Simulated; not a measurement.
# CaBe6: a trial structure relaxed, part 2 of 2

Aim: relax a trial structure of CaBe6 and see where it ends.

DFT PBE, scalar-relativistic, plane waves, PAW.

## (4) Relaxation on the finer mesh

The end of the coarse run is made exact in the group found at a tolerance of 0.06 Å and reduced to its primitive cell.

Contents of input.yaml:

```yaml
crystal:
  lattice:
    - [4.8718794153, 0.0, 0.0]
    - [0.0, 4.8718794153, 0.0]
    - [0.0, 0.0, 4.8718794153]
  atoms:
    - { symbol: Ca, position: [0.0, 0.0, 0.0] }
    - { symbol: Be, position: [0.1980368337, 0.5, 0.5] }
    - { symbol: Be, position: [0.5, 0.1980368337, 0.5] }
    - { symbol: Be, position: [0.8019631663, 0.5, 0.5] }
    - { symbol: Be, position: [0.5, 0.8019631663, 0.5] }
    - { symbol: Be, position: [0.5, 0.5, 0.1980368337] }
    - { symbol: Be, position: [0.5, 0.5, 0.8019631663] }
basis:
  ecutwfc: 420
kpoints:
  mp_grid: { grid: [8, 8, 8] }
hamiltonian:
  xc: pbe
scf:
  occupations: { method: gaussian, width: 0.1 }
output:
  forces: true
  stress: true
  eigenvalues: true
  write_density: true
  write_potential: true
  elf: true
  volumetric_format: npy
relax:
  adjacent_minimum: "off"
  f_tol: 0.01
  max_steps: 80
  cell: { stress_tol: 0.05 }
```

Launch:

```bash
$ dft run input.yaml --threads 1 --pin off --max-ram 2048MiB --backend cpu --events-out ev --progress --plain --runs-dir out
```

Output, shortened:

```text
Warning: RAYON_NUM_THREADS=1 ignored (pool sized by the plan → 1); use --threads N
[...]
Pseudopotentials: kind: paw
Pseudopotential: Ca, paw, valence charge 10, recommended cutoff 420 eV (normal), Ca.paw
Pseudopotential: Be, paw, valence charge 2, recommended cutoff 420 eV (normal), Be.paw
Functional definition: PBE
[...]
Crystal: 7 atoms, lattice volume = 115.635 Å³
Basis set: ecut = 420 eV, 2301 PW (Γ), exchange–correlation on 72×72×72 points (8 copies of the dense FFT grid, shifted against one another)
Bands: 18, of which v1, the nominal top of the filled ones, is band 11 counted from 1 (10 counted from 0)
Symmetry: 48 space group operations
Space group: Pm-3m (ITA 221), of the structure as read, at distance tolerance 4.9e-5 Å
k-points: 35 of 512
[...]
SCF iter   1: F=—  HF=-2367.793144 eV  |F-HF|=—  |Δ(HF+E_count)|=         —  Δρ=5.26e-3  dr2=9.11e-2  ethr=1.77e-3  ⟨swp⟩=7.5  Hψ=4034  notcnv=0
[...]
--- Relaxed structure (3 steps of the walk, 3 accepted, 1 SCFs on fresh bases) ---
  F+E_penalty+E_count = -2367.77204467 eV   max|allowed force component| = 5.452e-3 eV/Å   (the final SCF, on the basis selected at the relaxed cell)
  cell:  # Å, volume = 116.9964 Å³
    - [4.890923160940253, -1.348150961071065e-33, 3.6913657267422018e-34]
    - [-1.348150961071065e-33, 4.890923160940253, 1.6049416203226965e-35]
    - [6.2592723192585165e-34, 1.6049416203226965e-35, 4.890923160940253]
  atoms:
    - { symbol: Ca, position: [1.0729746953937442e-20, 7.153164635958173e-21, 7.947960706620676e-22] }
    - { symbol: Be, position: [0.19794833528911376, 0.5, 0.5] }
    - { symbol: Be, position: [0.5, 0.19794833528911376, 0.5] }
    - { symbol: Be, position: [0.8020516647108861, 0.5, 0.5] }
    - { symbol: Be, position: [0.5, 0.8020516647108861, 0.5] }
    - { symbol: Be, position: [0.5, 0.5, 0.19794833528911376] }
    - { symbol: Be, position: [0.5, 0.5, 0.8020516647108861] }
```

Run time: 17 s. Hardware: 1 thread of Arm Neoverse V2, shared host; peak memory 0.38 GiB.

The steps of the relaxation:

| step | E - E(step 1) (eV/cell) | largest force component (eV/Å) | pressure (GPa) | volume (Å³) |
| --- | --- | --- | --- | --- |
| 1 | 0.0000 | 0.0256 | 0.53 | 115.64 |
| 2 | -0.0018 | 0.0180 | 0.23 | 116.41 |
| 3 | -0.0021 | 0.0055 | 0.00 | 117.00 |
| 4 | -0.0023 | 0.0055 | 0.00 | 117.00 |

Step 1 is the start. Step 4 repeats the geometry before it on a plane-wave basis chosen anew for that cell, so its energy need not be comparable with the rows above.

|  | before | after | change |
| --- | --- | --- | --- |
| a (Å) | 4.872 | 4.891 | +0.4 % |
| b (Å) | 4.872 | 4.891 | +0.4 % |
| c (Å) | 4.872 | 4.891 | +0.4 % |
| volume (Å³/atom) | 16.52 | 16.71 | +1.2 % |
| shortest distance (Å) | 1.930 | 1.936 | +0.3 % |
| space group (0.01 Å) | Pm-3m | Pm-3m | same |

The run keeps the 48 symmetry operations of the start, so it could not have lowered the symmetry.

Density in a lattice plane of the grid's cell (edges 4.89 and 4.89 Å, at 0.500 of the third edge), which holds Be.

Ten even steps from ' ' (0.03 e/Å³) to '@' (0.34 e/Å³):
```
          ..::--==**##@@@@@@##**==--::..        
        ....::--==****######****==--::....      
      ....::::==++++++==--==++++++==::::....    
........::::--==++++==::..::==++++==--::::......
::::::::----==++******==--==******++==----::::::
------====++++**##%%%%######%%%%##**++++====----
++++++++++****##%%@@@@@@@@@@@@@@%%##****++++++++
######**++++**%%@@@@@@@@@@@@@@@@@@%%**++++**####
@@@@%%++----==##@@@@@@@@%%@@@@@@@@##==----++%%@@
@@@@%%++::..--**%%@@@@%%%%%%@@@@%%**--..::++%%@@
@@@@%%++----==##@@@@@@@@%%@@@@@@@@##==----++%%@@
######**++++**%%@@@@@@@@@@@@@@@@@@%%**++++**####
++++++++++****##%%@@@@@@@@@@@@@@%%##****++++++++
------====++++**##%%%%######%%%%##**++++====----
::::::::----==++******==--==******++==----::::::
........::::--==++++==::..::==++++==--::::......
      ....::::==++++++==--==++++++==::::....    
        ....::--==****######****==--::....      
          ..::--==**##@@@@@@##**==--::..        
          ..::--==**%%@@@@@@%%**==--::..        
```
Columns run along the first of these edges and rows up along the second, over one cell in 24 and 20 even steps from the bottom left corner. Atoms in the plane (fractional): Be at (0.20, 0.50), Be at (0.80, 0.50), Be at (0.50, 0.20), Be at (0.50, 0.80).

ELF in the same plane.

Ten even steps from ' ' (0.00) to '@' (0.88):
```
    ..::--==**##%%%%%%%%%%%%%%%%%%##**==--::..  
......::--++****##**++==--==++**##****++--::....
::::----==++****++--..      ..--++****++==----::
======++++**##**++::          ::++**##**++++====
**********######**==..      ..==**######********
%%####******##%%##**==::::::==**##%%##******####
@@%%##++====**##%%####**++**####%%##**====++##%%
@@@@##--....::++##################++::....--##@@
@@@@**..      ::++##############++::      ..**@@
@@@@++        ..==**####**####**==..        ++@@
@@@@**..      ::++##############++::      ..**@@
@@@@##--....::++##################++::....--##@@
@@%%##++====**##%%####**++**####%%##**====++##%%
%%####******##%%##**==::::::==**##%%##******####
**********######**==..      ..==**######********
======++++**##**++::          ::++**##**++++====
::::----==++****++--..      ..--++****++==----::
......::--++****##**++==--==++**##****++--::....
    ..::--==**##%%%%%%%%%%%%%%%%%%##**==--::..  
    ....--==**##%%@@@@@@@@@@@@@@%%##**==--....  
```
Columns run along the first of these edges and rows up along the second, over one cell in 24 and 20 even steps from the bottom left corner. Atoms in the plane (fractional): Be at (0.20, 0.50), Be at (0.80, 0.50), Be at (0.50, 0.20), Be at (0.50, 0.80).

Both are smooth fields of the valence electrons: close to the nuclei they are not physical.

The highest ELF values outside the cores: 0.88 on the Be–Be line, 1.0 Å from Be; 0.76 between the atoms, 1.3 Å from Be.

## (5) Changing settings: symmetry.detect false

Contents of input.yaml:

```yaml
crystal:
  lattice:
    - [4.8909231609, 0.0, 0.0]
    - [0.0, 4.8909231609, 0.0]
    - [0.0, 0.0, 4.8909231609]
  atoms:
    - { symbol: Ca, position: [0.0, 0.0, 0.0] }
    - { symbol: Be, position: [0.1979483353, 0.5, 0.5] }
    - { symbol: Be, position: [0.5, 0.1979483353, 0.5] }
    - { symbol: Be, position: [0.8020516647, 0.5, 0.5] }
    - { symbol: Be, position: [0.5, 0.8020516647, 0.5] }
    - { symbol: Be, position: [0.5, 0.5, 0.1979483353] }
    - { symbol: Be, position: [0.5, 0.5, 0.8020516647] }
  symmetry: { detect: false }
basis:
  ecutwfc: 420
kpoints:
  mp_grid: { grid: [8, 8, 8] }
hamiltonian:
  xc: pbe
scf:
  occupations: { method: gaussian, width: 0.1 }
output:
  forces: true
  eigenvalues: true
  stress: true
```

Launch:

```bash
$ dft run input.yaml --threads 1 --pin off --max-ram 2048MiB --backend cpu --events-out ev --progress --plain --runs-dir out
```

Output, shortened:

```text
Warning: RAYON_NUM_THREADS=1 ignored (pool sized by the plan → 1); use --threads N
[...]
[... 4 set-up lines as earlier in the session ...]
[...]
Crystal: 7 atoms, lattice volume = 116.996 Å³
Basis set: ecut = 420 eV, 2301 PW (Γ), exchange–correlation on 72×72×72 points (8 copies of the dense FFT grid, shifted against one another)
Bands: 18, of which v1, the nominal top of the filled ones, is band 11 counted from 1 (10 counted from 0)
Symmetry: 1 space group operations
k-points: 260 of 512 (time reversal used)
[...]
SCF iter   1: F=—  HF=-2367.795850 eV  |F-HF|=—  |Δ(HF+E_count)|=         —  Δρ=5.23e-3  dr2=9.13e-2  ethr=1.77e-3  ⟨swp⟩=7.5  Hψ=30268  notcnv=0
[...]
Free energy (F): -2367.772045 eV
[...]
E sigma→0 (E₀):  -2367.763777 eV
Entropy (-TS):   -0.016536 eV (-2.362 meV/atom)
Fermi energy:    3.556389 eV
[...]
--- Forces (eV/Å), atoms counted from 1 ---
  atom   1  Ca    -0.00000012    -0.00000002    -0.00000027
  atom   2  Be     0.00526700    -0.00000020     0.00000477
  atom   3  Be    -0.00000028     0.00545316     0.00000466
  atom   4  Be    -0.00526678     0.00000020     0.00000460
  atom   5  Be     0.00000011    -0.00545315     0.00000493
  atom   6  Be    -0.00000008    -0.00000013     0.00554341
  atom   7  Be    -0.00000013     0.00000012    -0.00555451
[...]
--- Stress (GPa, compression-positive) ---
        0.003567       0.000001       0.000000
        0.000001       0.003612       0.000000
        0.000000       0.000000       0.003637
  P = ⅓ Tr σ = 0.0036 GPa (0.036 kbar)
--- Band table (eV; the first three rows and the last of 260) ---
  k-point 0: bands = ["-38.0420", "-18.9878", "-18.9878", "-18.9878", "-4.1976", "0.3920", "1.0722", "1.0722", "1.0722", "1.9725", "1.9726", "5.3471", "5.3472", "5.3472", "6.9989", "6.9990", "7.3976", "7.3976"]
[...]
```

It took 40 s on 1 thread of Arm Neoverse V2, shared host; peak memory 0.7 GiB.

| run | ending | energy change | pressure (GPa) | gap (eV) | force (eV/Å) | cycles | time |
| --- | --- | --- | --- | --- | --- | --- | --- |
| step 4 | converged | 0 | 0.0 | 0.00 | 0.01 | - | 17 s |
| variant | converged | 0.0 meV/atom | 0.0 | 0.00 | 0.01 | 6 | 40 s |

With the changed use of symmetry the energy agrees within 0.5 meV/atom.

## (6) Results

The summary covers parts 1 to 2. Changes of volume or cell count from the first structure of part 1.

```
                              quantity                                                                      value
symmetry at the end (tolerance 0.05 Å)                                                space group Pm-3m (No. 221)
                     conventional cell  a = 4.891 Å, b = 4.891 Å, c = 4.891 Å, α = 90.00°, β = 90.00°, γ = 90.00°
                                volume                                                              16.71 Å³/atom
              energy over the elements                                                              +0.81 eV/atom
                       gap on the mesh                                                               none (metal)
```

What this shows: The space group Pm-3m (No. 221) is kept, and the volume per atom grows by 80.9 % from the first guess. With a positive formation energy it can't be a ground state. No finished test with a distortion of lower symmetry is shown, so the end may be a saddle point.
